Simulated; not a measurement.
# BaSbPt: the cost of one run

Method: DFT PBEsol, scalar-relativistic, plane waves, PAW.

## Step 1: Starting point

Symmetry: P-6m2, No. 187, hexagonal system. Conventional cell: a = 4.568 Å, b = 4.568 Å, c = 4.986 Å, α = 90.00°, β = 90.00°, γ = 120.00°. Ba (site symmetry -6m2) is surrounded by 6 Sb at 3.63 Å and 6 Pt at 3.63 Å. Around Sb (site symmetry -6m2) lie 3 Pt at 2.64 Å. Pt (site symmetry -6m2) has 3 Sb at 2.64 Å as nearest neighbours.

As a file:

```
Ba Sb Pt
1.0
     4.56800    0.00000    0.00000
    -2.28400    3.95600    0.00000
     0.00000    0.00000    4.98641
Ba Sb Pt
1 1 1
Cartesian
  0.0000 0.0000 0.0000
  2.2840 1.3187 2.4932
  0.0000 2.6373 2.4932
```

The structure comes from the Materials Project (structure only).

## Step 2: A distortion that keeps the symmetry

Against the listed cell: strain xx, yy, zz, yz, xz, xy = +7.5, +7.5, -1.5, +0.0, +0.0, +0.0 %.

Contents of input.yaml:

```yaml
crystal:
  lattice:
    - [4.9087245594, 0.0, 0.0]
    - [-2.4543622796, 4.2510801685, 0.0]
    - [0.0, 0.0, 4.9095661334]
  atoms:
    - { symbol: Ba, position: [0.0, 0.0, 0.0] }
    - { symbol: Sb, position: [0.66666667, 0.33333333, 0.5] }
    - { symbol: Pt, position: [0.33333333, 0.66666667, 0.5] }
basis:
  ecutwfc: 420
kpoints:
  mp_grid: { grid: [12, 12, 8] }
hamiltonian:
  xc: pbesol
scf:
  occupations: { method: gaussian, width: 0.1 }
output:
  forces: true
  stress: true
  eigenvalues: true
```

Launch:

```sh
$ dft run input.yaml --threads 1 --pin off --max-ram 1331MiB --backend cpu --events-out ev --progress --plain --runs-dir out
```

**Question.** How long does this run take on 1 thread of an Arm CPU, shared host, and how much memory does it need?

About 33 s, with a peak of 0.48 GiB.
